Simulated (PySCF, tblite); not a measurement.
# C7H13BOSi: geometry, infrared bands and NMR shifts

Aim: predict the infrared bands and NMR shifts of C7H13BOSi (`COC1=CC=C(C)C[SiH2]B1`).

The runs use tblite 0.8.0 and PySCF 2.14.0, with density-fitted response routines of our own; the level of theory stands in each step. All values are computed, except where a source is named. Atoms count from 0, in the outputs and in this text.

### 1 Starting geometry

23 atoms, charge 0, multiplicity 1; geometry from: force field or distance geometry start.

Bonds of the start (Å): C0–O1 1.43, O1–C2 1.39, C2–C3 1.34, C3–C4 1.48, C4–C5 1.35, C5–C6 1.50, C5–C7 1.51, C7–Si8 1.86, Si8–B9 1.92, B9–C2 1.59, C0–H10 1.10, C0–H11 1.11, C0–H12 1.09, C3–H13 1.09, C4–H14 1.07, C6–H15 1.10, C6–H16 1.12, C6–H17 1.11, C7–H18 1.11, C7–H19 1.11, Si8–H20 1.48, Si8–H21 1.47, B9–H22 1.19.

### 2 Optimising the geometry with GFN2-xTB

Job settings and geometry (Å):

```
{"job": {"kind": "relax", "xc": "GFN2-xTB", "basis": "xTB"}, "charge": 0, "multiplicity": 1}
C      3.701200     0.082900     1.041400
O      2.451200    -0.526500     1.379900
C      1.297800    -0.485500     0.613500
C      0.205800    -1.106100     1.092800
C     -1.077700    -1.340300     0.400000
C     -1.876000    -0.376300    -0.117200
C     -3.171900    -0.778900    -0.754500
C     -1.515800     1.091500    -0.017500
Si    -0.144600     1.476600    -1.215900
B      1.281100     0.256200    -0.789000
H      4.418000    -0.077400     1.861400
H      3.545900     1.175000     0.904300
H      4.093700    -0.367800     0.124600
H      0.331000    -1.655900     2.029100
H     -1.439200    -2.352400     0.384400
H     -3.731900     0.095500    -1.131300
H     -3.811500    -1.293700    -0.000000
H     -2.976900    -1.477800    -1.598300
H     -2.392300     1.731700    -0.267800
H     -1.199600     1.343300     1.017900
H      0.290800     2.872000    -1.003100
H     -0.595900     1.283800    -2.602600
H      2.312000     0.457100    -1.341900
```

Started as:

```bash
$ OMP_NUM_THREADS=1 python probes_run.py task.json out
```

The driver reads the jobs from task.json and runs them one after another.

Log:

```text
step      E/eV     max force
  0    -777.08115    2.258
  1    -777.25395    1.176
  2    -777.33093    0.648
  3    -777.39369    0.611
  4    -777.44109    0.506
  5    -777.46683    0.324
  6    -777.48989    0.311
  7    -777.50827    0.319
  8    -777.52268    0.257
  9    -777.53250    0.226
 10    -777.54071    0.227
 11    -777.54821    0.223
 12    -777.55562    0.236
 13    -777.56202    0.182
 14    -777.56663    0.139
 15    -777.57030    0.173
 16    -777.57436    0.169
 17    -777.57916    0.154
 18    -777.58399    0.147
 19    -777.58775    0.133
 20    -777.59033    0.121
 21    -777.59224    0.088
 22    -777.59380    0.072
 23    -777.59495    0.074
 24    -777.59578    0.061
 25    -777.59651    0.060
 26    -777.59725    0.059
 27    -777.59795    0.055
 28    -777.59855    0.054
 29    -777.59912    0.060
 30    -777.59978    0.063
 31    -777.60060    0.075
 32    -777.60146    0.062
 33    -777.60221    0.058
 34    -777.60291    0.071
 35    -777.60374    0.073
 36    -777.60484    0.089
 37    -777.60604    0.088
 38    -777.60707    0.063
 39    -777.60793    0.068
 40    -777.60887    0.069
 41    -777.60999    0.087
 42    -777.61108    0.078
 43    -777.61190    0.065
 44    -777.61251    0.056
 45    -777.61313    0.055
 46    -777.61390    0.063
 47    -777.61476    0.069
 48    -777.61555    0.065
 49    -777.61621    0.063
 50    -777.61682    0.062
 51    -777.61746    0.051
 52    -777.61814    0.055
 53    -777.61881    0.067
 54    -777.61949    0.072
 55    -777.62020    0.067
 56    -777.62094    0.058
 57    -777.62171    0.058
 58    -777.62245    0.053
 59    -777.62315    0.065
 60    -777.62392    0.065
 61    -777.62480    0.060
 62    -777.62555    0.057
 63    -777.62598    0.047
 64    -777.62624    0.036
 65    -777.62649    0.032
 66    -777.62677    0.039
 67    -777.62706    0.050
 68    -777.62732    0.048
 69    -777.62760    0.043
 70    -777.62794    0.044
 71    -777.62833    0.049
 72    -777.62879    0.047
 73    -777.62927    0.046
 74    -777.62970    0.043
 75    -777.63008    0.044
 76    -777.63043    0.051
 77    -777.63082    0.062
 78    -777.63129    0.046
 79    -777.63181    0.054
 80    -777.63239    0.059
 81    -777.63298    0.056
 82    -777.63367    0.064
 83    -777.63431    0.057
 84    -777.63501    0.058
 85    -777.63559    0.059
 86    -777.63638    0.057
 87    -777.63724    0.067
 88    -777.63840    0.070
 89    -777.63944    0.085
 90    -777.64069    0.088
 91    -777.64154    0.156
 92    -777.64312    0.138
 93    -777.64446    0.100
 94    -777.64648    0.124
 95    -777.64739    0.105
 96    -777.64877    0.096
 97    -777.65091    0.136
 98    -777.65182    0.096
 99    -777.65284    0.086
100    -777.65504    0.160
101    -777.65614    0.062
102    -777.65685    0.062
103    -777.65826    0.093
104    -777.65899    0.082
105    -777.66030    0.070
106    -777.66136    0.054
107    -777.66197    0.046
108    -777.66247    0.040
109    -777.66296    0.051
110    -777.66334    0.044
111    -777.66366    0.039
112    -777.66403    0.039
113    -777.66449    0.043
114    -777.66494    0.056
115    -777.66534    0.044
116    -777.66568    0.045
117    -777.66611    0.048
118    -777.66644    0.053
119    -777.66690    0.049
120    -777.66723    0.032
121    -777.66748    0.036
122    -777.66766    0.037
123    -777.66785    0.044
124    -777.66807    0.036
125    -777.66836    0.039
126    -777.66870    0.046
127    -777.66908    0.042
128    -777.66949    0.038
129    -777.66992    0.041
130    -777.67031    0.053
131    -777.67064    0.053
132    -777.67084    0.031
133    -777.67097    0.023
134    -777.67107    0.023
135    -777.67118    0.020
136    -777.67126    0.015
137    -777.67132    0.015
138    -777.67138    0.021
139    -777.67142    0.018
140    -777.67146    0.013
141    -777.67149    0.012
142    -777.67152    0.014
143    -777.67155    0.016
144    -777.67157    0.010
```

Along the way: (not every step is listed)

```tsv
step	energy from step 0 (eV)	largest force (eV/Å)
0	0.0000	2.2582
1	-0.1728	1.1756
2	-0.2498	0.6480
3	-0.3125	0.6109
4	-0.3599	0.5065
5	-0.3857	0.3245
6	-0.4087	0.3114
7	-0.4271	0.3191
8	-0.4415	0.2572
21	-0.5111	0.0883
34	-0.5218	0.0714
47	-0.5336	0.0692
60	-0.5428	0.0653
73	-0.5481	0.0461
86	-0.5552	0.0570
99	-0.5717	0.0863
112	-0.5829	0.0393
125	-0.5872	0.0391
138	-0.5902	0.0206
139	-0.5903	0.0179
140	-0.5903	0.0127
141	-0.5903	0.0122
142	-0.5904	0.0139
143	-0.5904	0.0158
144	-0.5904	0.0100
```

Close pairs (by a distance rule), those that changed most:

```tsv
bond	before (Å)	after (Å)	change (Å)
C7–Si8	1.861	1.924	+0.063
C2–B9	1.587	1.527	-0.059
C3–C4	1.477	1.431	-0.046
C5–C7	1.515	1.476	-0.039
C0–O1	1.431	1.400	-0.031
C2–C3	1.344	1.372	+0.027
C7–H18	1.114	1.088	-0.026
C6–H17	1.113	1.087	-0.026
```

The next job starts from the end point, and lists it.

### 3 Infrared spectrum with GFN2-xTB

Job settings and geometry (Å):

```
{"job": {"kind": "ir", "xc": "GFN2-xTB", "basis": "xTB"}, "charge": 0, "multiplicity": 1}
C      3.624963     0.064004     1.176599
O      2.480887    -0.733815     1.302735
C      1.372299    -0.421368     0.521422
C      0.329076    -1.272235     0.783581
C     -1.009283    -1.355767     0.284778
C     -1.855524    -0.373811    -0.086993
C     -3.221797    -0.700024    -0.602373
C     -1.515656     1.060678    -0.020453
Si    -0.145681     1.470288    -1.308436
B      1.440666     0.536746    -0.666191
H      4.254503    -0.172987     2.034439
H      3.375405     1.131040     1.188181
H      4.176148    -0.159753     0.256734
H      0.599380    -2.097329     1.438908
H     -1.405272    -2.365964     0.288666
H     -3.361099    -0.242132    -1.581677
H     -3.985318    -0.291695     0.060811
H     -3.376723    -1.772650    -0.690222
H     -2.404532     1.672578    -0.155124
H     -1.082484     1.297171     0.952802
H     -0.099591     2.948188    -1.314509
H     -0.671308     1.130016    -2.648700
H      2.476188     0.675804    -1.204898
```

Log:

```text
mode    cm-1     km/mol
  1      67.2      1.76
  2      85.7      1.53
  3     112.6      3.85
  4     126.6      1.53
  5     142.0      2.38
  6     213.7      2.39
  7     225.0      3.63
  8     236.4      0.83
  9     278.7      2.69
 10     329.4      4.48
 11     336.4      4.34
 12     364.5      2.53
 13     384.8     38.42
 14     427.4      4.43
 15     472.7     11.90
 16     495.3      9.23
 17     570.0      4.18
 18     638.4     55.67
 19     675.4     15.43
 20     686.3     33.10
 21     699.9     40.51
 22     747.3     35.50
 23     788.1     19.81
 24     817.1    235.32
 25     832.1     10.81
 26     844.2     10.81
 27     891.6     24.94
 28     913.3     40.24
 29     998.0     41.80
 30    1008.2     37.14
 31    1020.5      7.87
 32    1074.2     47.36
 33    1104.1     20.95
 34    1127.9      4.14
 35    1151.4     25.27
 36    1172.6    145.62
 37    1181.5    120.89
 38    1192.7    142.38
 39    1247.5     18.45
 40    1349.0     63.44
 41    1374.1     47.58
 42    1400.4      8.84
 43    1406.8      4.54
 44    1466.7      0.96
 45    1468.8      7.39
 46    1477.6      5.33
 47    1487.2     10.67
 48    1490.3      8.32
 49    1536.1     47.96
 50    1635.0     97.82
 51    2124.2    469.72
 52    2146.0    241.26
 53    2598.3    162.53
 54    2914.5     48.36
 55    2933.6     48.03
 56    2963.4     18.91
 57    2989.4     27.47
 58    3005.0     25.63
 59    3007.5     10.16
 60    3009.2     31.67
 61    3016.5     55.06
 62    3025.0     37.58
 63    3038.9     51.60
```

The strongest bands and the atoms that carry them (share of the mass-weighted mode):

```tsv
cm⁻¹	km/mol	atoms
817	235.3	H20 47 %, H21 44 %
1173	145.6	H18 37 %, H19 18 %, C7 12 %
1182	120.9	H14 18 %, C2 16 %, O1 16 %
1193	142.4	H13 20 %, C2 16 %, O1 11 %
1635	97.8	C5 47 %, C4 39 %
2124	469.7	H21 63 %, H20 33 %
2146	241.3	H20 64 %, H21 34 %
2598	162.5	H22 92 %
```

### 4 Shielding tensors: PBE0/pcSseg-1

Same as in step 3 but for these lines:

```diff
@@ -1,2 +1,2 @@
-{"job": {"kind": "ir", "xc": "GFN2-xTB", "basis": "xTB"}, "charge": 0, "multiplicity": 1}
+{"job": {"kind": "nmr", "xc": "PBE0", "basis": "pcSseg-1"}, "charge": 0, "multiplicity": 1}
 C      3.624963     0.064004     1.176599
```

With the program's defaults for keys left out, this is: GIAO PBE0/pcSseg-1 NMR shielding, non-relativistic, gas phase.

Log:

```text
coarse grid: 19464 points
cycle   1  E = -663.2986656355  dE =  1.282e+00  |g| = 5.789e-01  |ddm| = 4.392e+00
cycle   2  E = -663.2531480748  dE =  4.552e-02  |g| = 7.743e-01  |ddm| = 1.253e+00
cycle   3  E = -663.3710423496  dE = -1.179e-01  |g| = 1.285e-01  |ddm| = 7.872e-01
cycle   4  E = -663.3740070677  dE = -2.965e-03  |g| = 3.939e-02  |ddm| = 1.347e-01
cycle   5  E = -663.3743555778  dE = -3.485e-04  |g| = 1.282e-02  |ddm| = 5.723e-02
cycle   6  E = -663.3743931970  dE = -3.762e-05  |g| = 7.405e-03  |ddm| = 2.342e-02
cycle   7  E = -663.3744090263  dE = -1.583e-05  |g| = 9.760e-04  |ddm| = 8.601e-03
cycle   8  E = -663.3744092569  dE = -2.306e-07  |g| = 3.188e-04  |ddm| = 1.129e-03
final grid: 182640 points
cycle   9  E = -663.4428062812  dE = -4.813e-05  |g| = 1.298e-02  |ddm| = 4.498e-02
cycle  10  E = -663.4427643491  dE =  4.193e-05  |g| = 1.950e-02  |ddm| = 2.564e-02
cycle  11  E = -663.4428409609  dE = -7.661e-05  |g| = 2.612e-03  |ddm| = 1.704e-02
cycle  12  E = -663.4428426539  dE = -1.693e-06  |g| = 5.026e-04  |ddm| = 3.119e-03
cycle  13  E = -663.4428427066  dE = -5.270e-08  |g| = 2.318e-04  |ddm| = 7.307e-04
cycle  14  E = -663.4428427207  dE = -1.412e-08  |g| = 4.055e-05  |ddm| = 2.754e-04
cycle  15  E = -663.4428427211  dE = -4.432e-10  |g| = 1.851e-05  |ddm| = 7.414e-05
converged SCF energy = -663.4428427211

GIAO shielding tensors (ppm)
atom      isotropic    diamagn.    paramagn.     s11        s22        s33       span
  0 C      127.237     242.368    -115.131    101.665    105.724    174.321     72.657
  1 O      203.360     395.913    -192.553     68.967    252.546    288.567    219.600
  2 C       -2.580     258.828    -261.409   -109.197      6.058     95.399    204.596
  3 C       38.679     254.944    -216.265    -46.689     26.332    136.394    183.084
  4 C       64.243     255.763    -191.520    -39.805     93.449    139.084    178.889
  5 C       28.576     263.024    -234.448    -77.399      2.047    161.080    238.479
  6 C      156.085     245.701     -89.616    132.274    150.415    185.567     53.293
  7 C      162.100     254.297     -92.198    140.312    160.670    185.317     45.005
  8 Si     399.495     882.393    -482.898    297.273    417.955    483.257    185.983
  9 B       31.075     199.461    -168.387    -46.871     -0.102    140.197    187.068
 10 H       27.648      26.554       1.094     23.792     26.003     33.149      9.357
 11 H       28.531      29.174      -0.643     25.669     26.438     33.487      7.818
 12 H       27.560      27.888      -0.327     24.153     25.342     33.187      9.034
 13 H       24.749      32.422      -7.673     21.333     24.078     28.838      7.505
 14 H       25.678      33.431      -7.753     22.427     25.004     29.602      7.175
 15 H       29.255      28.921       0.334     24.894     28.882     33.989      9.095
 16 H       29.424      27.666       1.758     25.864     27.511     34.895      9.032
 17 H       29.934      29.345       0.589     25.843     28.648     35.310      9.467
 18 H       29.890      32.610      -2.720     25.086     29.615     34.968      9.882
 19 H       29.402      33.624      -4.222     26.473     27.470     34.263      7.790
 20 H       27.271      29.741      -2.470     23.650     25.543     32.620      8.970
 21 H       27.586      30.032      -2.446     23.443     26.797     32.518      9.075
 22 H       23.939      32.351      -8.412     16.675     26.181     28.960     12.285
```

Run time: 58 s. Hardware: 1 thread of Arm Neoverse V2, shared host; peak memory 1.1 GiB.

Shifts follow as δ = σ(reference) − σ, with reference shieldings (ppm) from runs at the same level and on the same kind of geometry: 1H TMS 31.72, 13C TMS 186.9, 29Si TMS 349.2, 17O H2O 336.1, 11B BF3·OEt2 100.1. The references are single molecules in the gas phase, so shifts against H2O, NH3, PH3, H3PO4 or CFCl3 are not on the usual liquid scales and can be off by tens of ppm. Atoms listed in one row are averaged.

```tsv
atoms	environment	σ (ppm)	δ (ppm)	δ scaled to CDCl3
C2	alkene carbon bearing oxygen	-2.6	189.5	183.0
C5	fully substituted alkene carbon	28.6	158.3	152.6
C3	β carbon of an enol-ether or enamine type C=C	38.7	148.2	142.8
C4	alkene CH	64.2	122.7	117.8
C0	methyl carbon bonded to O	127.2	59.7	56.3
C6	allylic methyl carbon	156.1	30.8	28.2
C7	allylic sp3 CH2 bonded to Si	162.1	24.8	22.3
H22	hydrogen on a boron bonded to C, Si, in a 7-membered ring	23.94	7.78	–
H13	hydrogen on a β carbon of an enol-ether or enamine type C=C	24.75	6.97	6.67
H14	hydrogen on an alkene CH	25.68	6.04	5.80
H20, H21	hydrogen on a silicon bonded to C, B, in a 7-membered ring	27.43	4.29	–
H10, H11, H12	hydrogen on a methyl carbon bonded to O	27.91	3.80	3.69
H15, H16, H17	hydrogen on an allylic methyl carbon	29.54	2.18	2.16
H18, H19	hydrogen on an allylic sp3 CH2 bonded to Si	29.65	2.07	2.06
O1	ether oxygen	203.4	132.7	–
Si8	silicon bonded to C, B, 2 H, in a 7-membered ring	399.5	-50.3	–
B9	boron bonded to C, Si, H, in a 7-membered ring	31.1	69.0	–
```

The scaled column applies a straight-line fit of computed shieldings to shifts measured in CDCl3 (root-mean-square error 0.16 ppm for H, 1.9 ppm for C).

The run also stored atomic charges by several schemes (e):

```tsv
atoms	Mulliken	IAO	Hirshfeld	ESP fit
C0	-0.03	-0.20	-0.04	-0.15
O1	-0.50	-0.34	-0.12	-0.33
C2	0.02	0.07	-0.01	0.26
C3	-0.09	-0.11	-0.03	-0.26
C4	-0.05	-0.21	-0.08	-0.26
C5	-0.38	0.07	0.03	0.25
C6	-0.14	-0.42	-0.11	-0.59
C7	-0.40	-0.53	-0.16	-0.34
Si8	0.50	0.62	0.26	0.26
B9	-0.05	-0.23	0.02	0.03
```

Mayer bond orders: C0–O1 0.91, O1–C2 0.94, C2–C3 1.57, C3–C4 1.23, C4–C5 1.69, C5–C6 1.09, C5–C7 1.07, C7–Si8 0.85, Si8–B9 0.94, B9–C2 1.10.

Ring of atoms C2, C3, C4, C5, C7, Si8, B9: NICS(0) 1.7, NICS(1) -1.3, NICS(1)zz 3.9 ppm (means of both faces).

### 5 Summary of results

| quantity | value |
| --- | --- |
| strongest single infrared mode (GFN2-xTB) | 2124 cm⁻¹, 470 km/mol |
| zero-point energy (GFN2-xTB) | 112.3 kcal/mol |
| 13C shifts against TMS (PBE0/pcSseg-1) | 189.5, 158.3, 148.2, 122.7, 59.7, 30.8, 24.8 ppm |
| 1H shifts against TMS (PBE0/pcSseg-1, means over atoms taken as alike) | 7.78, 6.97, 6.04, 4.29, 3.80, 2.18, 2.07 ppm |
| 17O shifts against H2O (PBE0/pcSseg-1) | 132.7 ppm |
| 29Si shifts against TMS (PBE0/pcSseg-1) | -50.3 ppm |
| 11B shifts against BF3·OEt2 (PBE0/pcSseg-1) | 69.0 ppm |

**Reading.** Relaxing lowered the energy by 0.590 eV in 144 steps; the close pair that moved most is C7–Si8, from 1.861 to 1.924 Å. No mode is imaginary among the 63: a minimum at this level. The strongest single mode, at 2124 cm⁻¹, moves mainly H21 and H20. GFN2-xTB is a fitted tight-binding method: band positions and strengths are rough. Its intensities can rank the bands wrongly. At PBE0/pcSseg-1: The largest span, 238 ppm, is at C5, where the paramagnetic term is -234 ppm.
